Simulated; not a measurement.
**GaPdC4N4: one candidate of a structure search**

Aim: relax a trial structure of GaPdC4N4 and see where it ends.

Method: DFT PBE, scalar-relativistic, plane waves, PAW.

### 1 Starting point

It takes space group P-43m (No. 215, cubic). Conventional cell: a = 5.881 Å, b = 5.881 Å, c = 5.881 Å, α = 90.00°, β = 90.00°, γ = 90.00°. Ga (site symmetry -43m) is surrounded by 4 N at 1.99 Å. Pd (site symmetry -43m) has 4 C at 1.94 Å as nearest neighbours. Around C (site symmetry 3m) lie 1 N at 1.17 Å. Around N (site symmetry 3m) lie 1 C at 1.17 Å.

Coordinates:

```cif
data_structure
_symmetry_space_group_name_H-M 'P 1'
_symmetry_Int_Tables_number 1
_cell_length_a 5.8809
_cell_length_b 5.8809
_cell_length_c 5.8809
_cell_angle_alpha 90.000
_cell_angle_beta 90.000
_cell_angle_gamma 90.000
_cell_volume 203.39
loop_
_atom_site_label
_atom_site_type_symbol
_atom_site_fract_x
_atom_site_fract_y
_atom_site_fract_z
_atom_site_occupancy
Ga1 Ga 0.50000 0.50000 0.50000 1
Pd1 Pd 0.00000 0.00000 0.00000 1
C1 C 0.19026 0.19026 0.19026 1
C2 C 0.19026 0.80974 0.80974 1
C3 C 0.80974 0.19026 0.80974 1
C4 C 0.80974 0.80974 0.19026 1
N1 N 0.30512 0.30512 0.30512 1
N2 N 0.30512 0.69488 0.69488 1
N3 N 0.69488 0.30512 0.69488 1
N4 N 0.69488 0.69488 0.30512 1
```

A structure generator made this guess: two interpenetrating cyanide-bridged diamond nets (P-43m, No. 215). The dimensions are guesses.

### 2 Probe: one point on a coarse mesh

The input, input.yaml:

```yaml
crystal:
  lattice:
    - [5.88088984, 0.0, 0.0]
    - [0.0, 5.88088984, 0.0]
    - [0.0, 0.0, 5.88088984]
  atoms:
    - { symbol: Ga, position: [0.5, 0.5, 0.5] }
    - { symbol: Pd, position: [0.0, 0.0, 0.0] }
    - { symbol: C, position: [0.19026114, 0.19026114, 0.19026114] }
    - { symbol: C, position: [0.19026114, 0.80973886, 0.80973886] }
    - { symbol: C, position: [0.80973886, 0.19026114, 0.80973886] }
    - { symbol: C, position: [0.80973886, 0.80973886, 0.19026114] }
    - { symbol: "N", position: [0.30512468, 0.30512468, 0.30512468] }
    - { symbol: "N", position: [0.30512468, 0.69487532, 0.69487532] }
    - { symbol: "N", position: [0.69487532, 0.30512468, 0.69487532] }
    - { symbol: "N", position: [0.69487532, 0.69487532, 0.30512468] }
basis:
  ecutwfc: 420
kpoints:
  mp_grid: { grid: [4, 4, 4] }
hamiltonian:
  xc: pbe
scf:
  occupations: { method: gaussian, width: 0.1 }
  lower_state_search: "off"
output:
  forces: true
  stress: true
  eigenvalues: true
```

The run is started by

```
$ dft run input.yaml --threads 1 --pin off --max-ram 2560MiB --backend cpu --events-out ev --progress --plain --runs-dir out
```

Output (excerpt; [...] marks lines left out):

```text
Warning: RAYON_NUM_THREADS=1 ignored (pool sized by the plan → 1); use --threads N
[...]
Pseudopotentials: kind: paw
Pseudopotential: Ga, paw, valence charge 13, recommended cutoff 420 eV (normal), Ga.paw
Pseudopotential: Pd, paw, valence charge 18, recommended cutoff 420 eV (normal), Pd.paw
Pseudopotential: C, paw, valence charge 4, recommended cutoff 420 eV (normal), C.paw
Pseudopotential: N, paw, valence charge 5, recommended cutoff 420 eV (normal), N.paw
Functional definition: PBE
[...]
Crystal: 10 atoms, lattice volume = 203.390 Å³
Basis set: ecut = 420 eV, 3911 PW (Γ), exchange–correlation on 80×80×80 points (8 copies of the dense FFT grid, shifted against one another)
[...]
Entropy (-TS):   -0.067637 eV (-6.764 meV/atom)
Fermi energy:    1.269693 eV
[...]
--- Forces (eV/Å), atoms counted from 1 ---
  atom   1  Ga    -0.00000000    -0.00000000    -0.00000000
  atom   2  Pd    -0.00000000     0.00000000     0.00000000
  atom   3  C      0.28631945     0.28631945     0.28631945
  atom   4  C      0.28631945    -0.28631945    -0.28631945
  atom   5  C     -0.28631945     0.28631945    -0.28631945
  atom   6  C     -0.28631945    -0.28631945     0.28631945
  atom   7  N      1.40860882     1.40860882     1.40860882
  atom   8  N      1.40860882    -1.40860882    -1.40860882
[...]
--- Stress (GPa, compression-positive) ---
        0.972109       0.000000      -0.000000
        0.000000       0.972109       0.000000
       -0.000000       0.000000       0.972109
  P = ⅓ Tr σ = 0.9721 GPa (9.721 kbar)
--- Band table (eV; the first three rows and the last of 10) ---
[...]
```

Wall time 4.3 s (1 thread of Intel Xeon 6975P-C (Granite Rapids), shared host); peak memory 0.44 GiB.

Read-out: pressure 1.0 GPa, largest force 2.44 eV/Å, gap on this mesh none (metal). A cheap, loose relaxation comes first.

### 3 Spin check on a coarse mesh

Edit input.yaml of step 2 so:

```diff
@@ -7,3 +7,3 @@
     - { symbol: Ga, position: [0.5, 0.5, 0.5] }
-    - { symbol: Pd, position: [0.0, 0.0, 0.0] }
+    - { symbol: Pd, position: [0.0, 0.0, 0.0], spin: 1.0 }
     - { symbol: C, position: [0.19026114, 0.19026114, 0.19026114] }
@@ -29 +29,4 @@
   eigenvalues: true
+  populations: true
+magnetization:
+  spin_polarized: true
```

The run is started by

```
$ dft run input.yaml --threads 1 --pin off --max-ram 2560MiB --backend cpu --events-out ev --progress --plain --runs-dir out
```

Output (excerpt; [...] marks lines left out):

```text
[...]
SCF converged after 17 iterations
Magnetization: 0.9986 μB (33.9993 up, 33.0007 down)
Absolute magnetization: 1.0024 μB (∫|ρ↑−ρ↓|, with the PAW one-centre terms)
Spin contamination: 0.0012 ħ² per cell (⟨S²⟩ above its minimum at these occupations)
[...]
Free energy (F): -13290.590410 eV
[...]
E sigma→0 (E₀):  -13290.566139 eV
Entropy (-TS):   -0.048543 eV (-4.854 meV/atom)
Fermi energy:    1.364014 eV
[...]
--- Löwdin populations: 10 sites ---
  site symbol       q [e]    m [muB]
     0     Ga     12.1352     0.0107
     1     Pd     16.6529     0.4324
     2      C      4.1628     0.0910
     3      C      4.1628     0.0910
     4      C      4.1628     0.0910
     5      C      4.1628     0.0910
     6      N      5.2333     0.0388
     7      N      5.2333     0.0388
     8      N      5.2333     0.0388
     9      N      5.2333     0.0388
  spilling = 0.009365 (of n_electrons = 67.000000)
```

Wall time 14 s (1 thread of Intel Xeon 6975P-C (Granite Rapids), shared host); peak memory 0.51 GiB.

Per atom:

| atom | moment in the atom's sphere (μB) | Löwdin electrons |
| --- | --- | --- |
| Ga1 | 0.00 | 12.14 |
| Pd2 | 0.35 | 16.65 |
| C3 | 0.01 | 4.16 |
| C4 | 0.01 | 4.16 |
| C5 | 0.01 | 4.16 |
| C6 | 0.01 | 4.16 |
| N7 | 0.02 | 5.23 |
| N8 | 0.02 | 5.23 |
| N9 | 0.02 | 5.23 |
| N10 | 0.02 | 5.23 |

The Löwdin counts miss 0.63 of the 67 electrons, which the atomic orbitals do not span, so they are no charges.

The same cell is solved with trial moments on Pd. The largest site moment that stays is 0.35 μB and the cell's total 1.00 μB. The workflow keeps spin only above 0.25 μB on a site, so spin is kept from here on.

### 4 Rough relaxation on the coarse mesh

Edit input.yaml of step 3 so:

```diff
@@ -32 +32,6 @@
   spin_polarized: true
+relax:
+  adjacent_minimum: "off"
+  f_tol: 0.04
+  max_steps: 70
+  cell: { stress_tol: 0.4 }
```

The run is started by

```
$ dft run input.yaml --threads 1 --pin off --max-ram 2560MiB --backend cpu --events-out ev --progress --plain --runs-dir out
```

Output:

```text
Warning: RAYON_NUM_THREADS=1 ignored (pool sized by the plan → 1); use --threads N
Engine: dft, x86_64-unknown-linux-gnu
Pseudopotentials: kind: paw
Pseudopotential: Ga, paw, valence charge 13, recommended cutoff 420 eV (normal), Ga.paw
Pseudopotential: Pd, paw, valence charge 18, recommended cutoff 420 eV (normal), Pd.paw
Pseudopotential: C, paw, valence charge 4, recommended cutoff 420 eV (normal), C.paw
Pseudopotential: N, paw, valence charge 5, recommended cutoff 420 eV (normal), N.paw
Functional definition: PBE
  parameter kappa = 0.804
  parameter beta = 0.06672455060314922
  exchange = pbe_x(kappa = kappa, mu = beta*pi^2/3)
  correlation = pbe_c(beta = beta)
Crystal: 10 atoms, lattice volume = 203.390 Å³
Basis set: ecut = 420 eV, 3911 PW (Γ), exchange–correlation on 80×80×80 points (8 copies of the dense FFT grid, shifted against one another)
Bands: 44, of which v1, the nominal top of the filled ones, is band 34 counted from 1 (33 counted from 0)
Symmetry: 24 space group operations
Space group: P-43m (ITA 215), of the structure as read, at distance tolerance 5.9e-5 Å
Magnetic group: BNS 215.70 (UNI 1572), of the structure as read, at distance tolerance 5.9e-5 Å
k-points: 10 of 64 (time reversal used)
Non-local potential: Ga, projectors of the file, l = 0: 2, l = 1: 2, l = 2: 3, l = 3: 1
Non-local potential: Pd, projectors of the file, l = 0: 2, l = 1: 2, l = 2: 2, l = 3: 1
Non-local potential: C, projectors of the file, l = 0: 2, l = 1: 2, l = 2: 1
Non-local potential: N, projectors of the file, l = 0: 2, l = 1: 2, l = 2: 1
PAW form: soft (Blöchl's): semilocal exchange-correlation on the pseudo side does not see the compensation charge
PAW one-centre angular grid: Ga, 590 points (default); XC on 64 Gauss nodes
PAW one-centre angular grid: Pd, 590 points (default); XC on 64 Gauss nodes
PAW one-centre angular grid: C, 110 points (default); XC on 64 Gauss nodes
PAW one-centre angular grid: N, 110 points (default); XC on 64 Gauss nodes
Initial density: superposition of atomic densities (chi_scale 0.1, normalization cell, long waves kept (reshape's long-wave potential 0.05 eV rms))
Starting moments: Σ|m| = 1 μB on 1 of 10 sites
Initial wavefunctions: pseudopotential atomic-orbital guess
Functional: x = pbe(κ = 0.804, μ = 0.2195149727645171), c = pbe(β = 0.06672455060314922)
SCF iter   1: F=—  HF=-13296.876914 eV  |F-HF|=—  |Δ(HF+E_count)|=         —  Δρ=6.26e-2 (↑6.26e-2 ↓5.39e-2)  dr2=2.88e1  dr2_m=1.35e-1  M=1.000 μB ∫|m|=1.001 μB  β_m=0.30  ethr=3.10e-3  ⟨swp⟩=6.0  Hψ=3772  notcnv=0
preconditioner: auto → none  [metal: Δε(μ)=0.012 eV  Ē_g=13.233 eV  σ=0.100 eV  W_gap=0.07  n_scr=32 (ndim 8)  ℏωp=20.0 eV  f_vac=0.241  D(μ)=11.36/eV (n_scr^D=92)  sad-step TF]
SCF iter   2: F=—  HF=-13292.473508 eV  |F-HF|=—  |Δ(HF+E_count)|=    4.40e0  Δρ=3.15e-2 (↑3.15e-2 ↓3.08e-2)  dr2=5.54e0  dr2_m=9.49e-2  M=1.000 μB ∫|m|=1.000 μB  β_m=0.30  ethr=3.10e-3  ⟨swp⟩=3.0  Hψ=2046  notcnv=0  defer=20
SCF iter   3: F=—  HF=-13291.127137 eV  |F-HF|=—  |Δ(HF+E_count)|=    1.35e0  Δρ=2.18e-2 (↑2.18e-2 ↓1.63e-2)  dr2=3.04e0  dr2_m=5.63e-2  M=1.000 μB ∫|m|=1.001 μB  β_m=0.30  ethr=3.10e-3  ⟨swp⟩=2.9  Hψ=1858  notcnv=0  defer=30
SCF iter   4: F=—  HF=-13290.593062 eV  |F-HF|=—  |Δ(HF+E_count)|=   5.34e-1  Δρ=8.40e-3 (↑8.21e-3 ↓8.40e-3)  dr2=1.62e-1  dr2_m=4.08e-2  M=0.999 μB ∫|m|=1.000 μB  β_m=0.30  ethr=3.10e-3  ⟨swp⟩=2.0  Hψ=1337  notcnv=0  defer=30
SCF iter   5: F=—  HF=-13290.577253 eV  |F-HF|=—  |Δ(HF+E_count)|=   1.58e-2  Δρ=5.51e-3 (↑4.03e-3 ↓5.51e-3)  dr2=3.84e-2  dr2_m=2.52e-2  M=0.999 μB ∫|m|=1.000 μB  β_m=0.30  ethr=2.42e-4  ⟨swp⟩=2.0  Hψ=1691  notcnv=0  defer=30
SCF iter   6: F=—  HF=-13290.583704 eV  |F-HF|=—  |Δ(HF+E_count)|=   6.45e-3  Δρ=3.39e-3 (↑2.41e-3 ↓3.39e-3)  dr2=7.05e-3  dr2_m=1.46e-2  M=0.999 μB ∫|m|=1.000 μB  β_m=0.30  ethr=5.73e-5  ⟨swp⟩=2.4  Hψ=1489  notcnv=0  defer=30
SCF iter   7: F=—  HF=-13290.587409 eV  |F-HF|=—  |Δ(HF+E_count)|=   3.71e-3  Δρ=2.47e-3 (↑2.47e-3 ↓1.71e-3)  dr2=2.20e-3  dr2_m=8.04e-3  M=0.999 μB ∫|m|=1.000 μB  β_m=0.30  ethr=1.05e-5  ⟨swp⟩=2.0  Hψ=1255  notcnv=0  defer=30
SCF iter   8: F=—  HF=-13290.588401 eV  |F-HF|=—  |Δ(HF+E_count)|=   9.92e-4  Δρ=1.61e-3 (↑1.61e-3 ↓1.56e-3)  dr2=2.91e-5  dr2_m=4.68e-3  M=0.999 μB ∫|m|=1.000 μB  β_m=0.30  ethr=3.28e-6  ⟨swp⟩=1.8  Hψ=1095  notcnv=0  defer=30
Mixer restart at iter 8: flushing history
spin-set hold released at iteration 8 (site moments contracting): the magnetisation degrees of freedom join the quasi-Newton model from the next iteration; the mixer history was flushed
SCF iter   9: F=—  HF=-13290.589173 eV  |F-HF|=—  |Δ(HF+E_count)|=   7.72e-4  Δρ=1.23e-3 (↑1.18e-3 ↓1.23e-3)  dr2=2.29e-5  dr2_m=2.71e-3  M=0.999 μB ∫|m|=1.001 μB  β_m=0.65  ethr=4.35e-8  ⟨swp⟩=2.1  Hψ=1546  notcnv=0  defer=40
SCF iter  10: F=—  HF=-13290.590794 eV  |F-HF|=—  |Δ(HF+E_count)|=   1.62e-3  Δρ=5.45e-4 (↑5.45e-4 ↓5.03e-4)  dr2=3.58e-3  dr2_m=2.65e-6  M=0.999 μB ∫|m|=1.002 μB  β_m=0.42  ethr=3.41e-8  ⟨swp⟩=3.5  Hψ=2119  notcnv=0  defer=40
SCF iter  11: F=—  HF=-13290.590238 eV  |F-HF|=—  |Δ(HF+E_count)|=   5.56e-4  Δρ=7.35e-5 (↑4.83e-5 ↓7.35e-5)  dr2=2.76e-5  dr2_m=2.78e-6  M=0.999 μB ∫|m|=1.002 μB  β_m=0.36  ethr=3.41e-8  ⟨swp⟩=3.0  Hψ=1910  notcnv=0  defer=40
SCF iter  12: F=—  HF=-13290.590408 eV  |F-HF|=—  |Δ(HF+E_count)|=   1.70e-4  Δρ=3.51e-5 (↑3.51e-5 ↓3.28e-5)  dr2=1.28e-6  dr2_m=1.85e-6  M=0.999 μB ∫|m|=1.002 μB  β_m=0.43  ethr=3.41e-8  ⟨swp⟩=2.3  Hψ=1321  notcnv=0  defer=40
SCF iter  13: F=—  HF=-13290.590410 eV  |F-HF|=—  |Δ(HF+E_count)|=   1.09e-6  Δρ=2.21e-5 (↑2.03e-5 ↓2.21e-5)  dr2=1.29e-7  dr2_m=7.66e-7  M=0.999 μB ∫|m|=1.002 μB  β_m=0.71  ethr=1.91e-9  ⟨swp⟩=2.0  Hψ=1330  notcnv=0  defer=40
iter 14 did not close the SCF: its close was put off for a magnetic moment that had not settled (scf_convergence_deferred on its scf_iter line)
SCF iter  14: F=-13290.590410 eV  HF=-13290.590410 eV  |F-HF|=1.66e-8  |Δ(HF+E_count)|=   9.01e-7  Δρ=6.90e-6 (↑5.95e-6 ↓6.90e-6)  dr2=5.39e-8  dr2_m=6.51e-8  M=0.999 μB ∫|m|=1.002 μB  β_m=0.68  ethr=1.49e-10  ⟨swp⟩=12.0  Hψ=3709  notcnv=0
iter 15 did not close the SCF: its close was put off for a magnetic moment that had not settled (scf_convergence_deferred on its scf_iter line)
SCF iter  15: F=-13290.590410 eV  HF=-13290.590410 eV  |F-HF|=2.63e-9  |Δ(HF+E_count)|=   5.46e-8  Δρ=2.32e-6 (↑2.32e-6 ↓1.72e-6)  dr2=2.85e-9  dr2_m=7.06e-9  M=0.999 μB ∫|m|=1.002 μB  β_m=0.78  ethr=8.05e-11  ⟨swp⟩=2.0  Hψ=3087  notcnv=0
iter 16 did not close the SCF: its close was put off for a magnetic moment that had not settled (scf_convergence_deferred on its scf_iter line)
SCF iter  16: F=-13290.590410 eV  HF=-13290.590410 eV  |F-HF|=1.44e-9  |Δ(HF+E_count)|=   7.49e-9  Δρ=8.98e-7 (↑5.93e-7 ↓8.98e-7)  dr2=1.52e-9  dr2_m=8.37e-10  M=0.999 μB ∫|m|=1.002 μB  β_m=0.74  ethr=4.25e-12  ⟨swp⟩=1.6  Hψ=2766  notcnv=0
SCF iter  17: F=-13290.590410 eV  HF=-13290.590410 eV  |F-HF|=4.37e-10  |Δ(HF+E_count)|=  3.06e-10  Δρ=3.43e-7 (↑2.16e-7 ↓3.43e-7)  dr2=2.24e-10  dr2_m=7.41e-11  M=0.999 μB ∫|m|=1.002 μB  ethr=2.26e-12  ⟨swp⟩=1.0  Hψ=2384  notcnv=0
SCF 1 converged in 17 iterations: F = -13290.590410 eV  dr2 = 2.24e-10
relax step   1: F+E_penalty+E_count = -13290.59041049 eV  Δ(F+E_penalty+E_count) = +0.000e0 eV  max|allowed force component| = 1.385e0 eV/Å  Δτ_max = 0.0000 Å  P = +1.026 GPa  Ω = 203.390 Å³  (17 SCF iters, dr2 threshold 1.00e-7 eV, accepted)
[... 19 lines left out ...]
relax step   2: F+E_penalty+E_count = -13291.12361631 eV  Δ(F+E_penalty+E_count) = -5.332e-1 eV  max|allowed force component| = 4.111e-1 eV/Å  Δτ_max = 0.0670 Å  P = -0.107 GPa  Ω = 202.972 Å³  energy of the carried Pulay correction = +7.885e-4 eV  (10 SCF iters, dr2 threshold 1.00e-6 eV, accepted)
[... 16 lines left out ...]
relax step   3: F+E_penalty+E_count = -13291.21538825 eV  Δ(F+E_penalty+E_count) = -9.177e-2 eV  max|allowed force component| = 1.327e-1 eV/Å  Δτ_max = 0.0405 Å  P = +0.539 GPa  Ω = 202.407 Å³  energy of the carried Pulay correction = +1.857e-3 eV  (10 SCF iters, dr2 threshold 1.00e-6 eV, accepted)
[... 15 lines left out ...]
relax step   4: F+E_penalty+E_count = -13291.21757746 eV  Δ(F+E_penalty+E_count) = -2.189e-3 eV  max|allowed force component| = 1.274e-2 eV/Å  Δτ_max = 0.0028 Å  P = +0.084 GPa  Ω = 204.433 Å³  energy of the carried Pulay correction = -1.960e-3 eV  (9 SCF iters, dr2 threshold 1.00e-6 eV, accepted)
[... 9 lines left out ...]
relax step   5: F+E_penalty+E_count = -13291.22008718 eV  Δ(F+E_penalty+E_count) = -2.510e-3 eV  max|allowed force component| = 1.284e-2 eV/Å  Δτ_max = 0.0000 Å  P = +0.095 GPa  Ω = 204.433 Å³  stress off target by 9.54e-2 GPa  SCF on the basis re-selected at this cell (its energy is not comparable with the rows above)  (5 SCF iters)
basis re-selected at this cell: Δ(F+E_penalty+E_count) = -2.510e-3 eV, ΔP = +0.011 GPa vs the last step (what re-selecting the basis moved, of the pressure what is left beyond the Pulay correction that the steps carried, after the strain that the cell walked since its last selection, with what the two solves' SCF thresholds leave and, on support functions, any second-order correction that the steps lacked; it is no measure of the basis error at this ecutwfc). This SCF's stress stands 9.54e-2 GPa from its target on what of the cell is left free (relax.cell.stress_tol is 4.00e-1 GPa) and its largest allowed force component is 1.28e-2 eV/Å (relax.f_tol is 4.00e-2 eV/Å): within both
SCF converged after 5 iterations
Magnetization: 1.0000 μB (34.0000 up, 33.0000 down)
Absolute magnetization: 1.0012 μB (∫|ρ↑−ρ↓|, with the PAW one-centre terms)
Spin contamination: 0.0019 ħ² per cell (⟨S²⟩ above its minimum at these occupations)
Per-site moments (μB) at R_I (Å): [(0.0011369869007089057, 0.7768674759087869), (0.4450903101098571, 0.8426793621831415), (0.014417772840434351, 0.484900932744058), (0.01441777284043435, 0.48490093274405843), (0.01441777284043437, 0.48490093274405843), (0.014417772840434363, 0.48490093274405843), (0.012167860641029177, 0.484900932744058), (0.012167860641029172, 0.48490093274405843), (0.012167860641029172, 0.48490093274405843), (0.012167860641029208, 0.48490093274405843)]
Free energy (F): -13291.220087 eV
Harris-Foulkes:  -13291.220087 eV  (|F-HF|=2.13e-7)
Internal energy: -13291.165220 eV  (E = F + TS)
E sigma→0 (E₀):  -13291.192654 eV
Entropy (-TS):   -0.054867 eV (-5.487 meV/atom)
Fermi energy:    1.315819 eV
--- Per-component energies (eV) ---
  E_band       = -855.211820
  E_kinetic    = 1476.846209
  E_local      = -8914.445999  (includes V_loc(G=0)·N_el)
  E_nonlocal   = 947.710554
  E_hartree    = 3638.236205
  E_xc         = -652.611773
  E_vxc        = -788.863739  (∫ρ·V_xc dr)
  E_paw        = -6650.932765  (= ΣΔE_a)
  E_vpaw       = -852.930277  (= ΣTr[D̂ρ^β])
  E_aug_tail   = 0.000448  (compensation charges beyond the density's cutoff)
  E_ewald      = -3135.968098
  E_smearing   = -0.054867  (= −TS)
  E_closure    = -0.000000  (closes the sum)
  Σ components = -13291.220087   (vs F -13291.220087, Δ=0.00e0)
--- Forces (eV/Å), atoms counted from 1 ---
  atom   1  Ga     0.00000000    -0.00000000    -0.00000000
  atom   2  Pd    -0.00000000     0.00000000     0.00000000
  atom   3  C      0.01284359     0.01284359     0.01284359
  atom   4  C      0.01284359    -0.01284359    -0.01284359
  atom   5  C     -0.01284359     0.01284359    -0.01284359
  atom   6  C     -0.01284359    -0.01284359     0.01284359
  atom   7  N      0.00169788     0.00169788     0.00169788
  atom   8  N      0.00169788    -0.00169788    -0.00169788
  atom   9  N     -0.00169788     0.00169788    -0.00169788
  atom  10  N     -0.00169788    -0.00169788     0.00169788
  max |Σ_I F_I| component: 1.06e-16 eV/Å
--- Stress (GPa, compression-positive) ---
        0.095420       0.000000      -0.000000
        0.000000       0.095420      -0.000000
       -0.000000      -0.000000       0.095420
  P = ⅓ Tr σ = 0.0954 GPa (0.954 kbar)
--- Band table (eV; the first three rows and the last of 20) ---
  k-point 0 ↑: bands = ["-83.2543", "-48.9589", "-48.9589", "-48.9589", "-16.6647", "-16.5024", "-16.5024", "-16.5024", "-13.8562", "-13.8562", "-13.8562", "-13.7138", "-13.7138", "-9.0980", "-6.2550", "-6.2550", "-6.2550", "-4.6904", "-3.9578", "-3.9578", "-3.9578", "-3.1950", "-3.1950", "-2.3791", "-2.3791", "-2.3791", "-2.3240", "-2.3240", "-2.3240", "-0.8101", "-0.8101", "0.7053", "0.7053", "0.7053", "5.1410", "5.1410", "5.1410", "5.7954", "5.7954", "6.4406", "6.4406", "6.4406", "6.5611", "6.8519"]
[... 3 lines left out ...]
--- Relaxed structure (4 steps of the walk, 4 accepted, 1 SCFs on fresh bases) ---
  F+E_penalty+E_count = -13291.22008718 eV   max|allowed force component| = 1.284e-2 eV/Å   (the final SCF, on the basis selected at the relaxed cell)
  cell:  # Å, volume = 204.4329 Å³
    - [5.890925997515951, -3.5950692295228405e-33, -1.0271626370065257e-33]
    - [-4.365441207277734e-33, 5.890925997515951, -1.6819788180981862e-32]
    - [-2.5679065925163148e-34, -1.6819788180981862e-32, 5.890925997515951]
  atoms:
    - { symbol: Ga, position: [0.5, 0.5, 0.5] }
    - { symbol: Pd, position: [-3.834692674280485e-19, -5.825783101310724e-19, -3.4659722248304326e-19] }
    - { symbol: C, position: [0.20021389313178092, 0.20021389313178092, 0.20021389313178092] }
    - { symbol: C, position: [0.20021389313178092, 0.7997861068682192, 0.7997861068682192] }
    - { symbol: C, position: [0.7997861068682192, 0.20021389313178092, 0.7997861068682192] }
    - { symbol: C, position: [0.7997861068682192, 0.7997861068682192, 0.20021389313178092] }
    - { symbol: N, position: [0.3154224859664304, 0.3154224859664304, 0.3154224859664304] }
    - { symbol: N, position: [0.3154224859664304, 0.6845775140335695, 0.6845775140335695] }
    - { symbol: N, position: [0.6845775140335695, 0.3154224859664304, 0.6845775140335695] }
    - { symbol: N, position: [0.6845775140335695, 0.6845775140335695, 0.3154224859664304] }
--- Löwdin populations: 10 sites ---
  site symbol       q [e]    m [muB]
     0     Ga     12.1292     0.0119
     1     Pd     16.7300     0.5272
     2      C      4.1445     0.0847
     3      C      4.1445     0.0847
     4      C      4.1445     0.0847
     5      C      4.1445     0.0847
     6      N      5.2376     0.0227
     7      N      5.2376     0.0227
     8      N      5.2376     0.0227
     9      N      5.2376     0.0227
  spilling = 0.009141 (of n_electrons = 67.000000)
```

It took 49 s on 1 thread of Intel Xeon 6975P-C (Granite Rapids), shared host; peak memory 0.54 GiB.

The steps of the relaxation:

```csv
step,energy from step 1 (eV/cell),largest force component (eV/Å),pressure (GPa),volume (Å³)
1,0.0000,1.3851,1.03,203.39
2,-0.5332,0.4111,-0.11,202.97
3,-0.6250,0.1327,0.54,202.41
4,-0.6272,0.0127,0.08,204.43
5,-0.6297,0.0128,0.10,204.43
```

Step 1 is the start. Step 5 repeats the geometry before it on a plane-wave basis chosen anew for that cell, so its energy need not be comparable with the rows above.

|  | before | after | change |
| --- | --- | --- | --- |
| a (Å) | 5.881 | 5.891 | +0.2 % |
| b (Å) | 5.881 | 5.891 | +0.2 % |
| c (Å) | 5.881 | 5.891 | +0.2 % |
| volume (Å³/atom) | 20.34 | 20.44 | +0.5 % |
| shortest distance (Å) | 1.170 | 1.176 | +0.5 % |
| space group (0.01 Å) | P-43m | P-43m | same |

Forces and stress were held to the start's 24 operations: a distortion of lower symmetry was not tested.

Per atom:

| atom | moment in the atom's sphere (μB) | Löwdin electrons |
| --- | --- | --- |
| Ga1 | 0.00 | 12.13 |
| Pd2 | 0.45 | 16.73 |
| C3 | 0.01 | 4.14 |
| C4 | 0.01 | 4.14 |
| C5 | 0.01 | 4.14 |
| C6 | 0.01 | 4.14 |
| N7 | 0.01 | 5.24 |
| N8 | 0.01 | 5.24 |
| N9 | 0.01 | 5.24 |
| N10 | 0.01 | 5.24 |

The Löwdin counts miss 0.61 of the 67 electrons, which the atomic orbitals do not span, so they are no charges.

(Continued in part 2 of 2.)
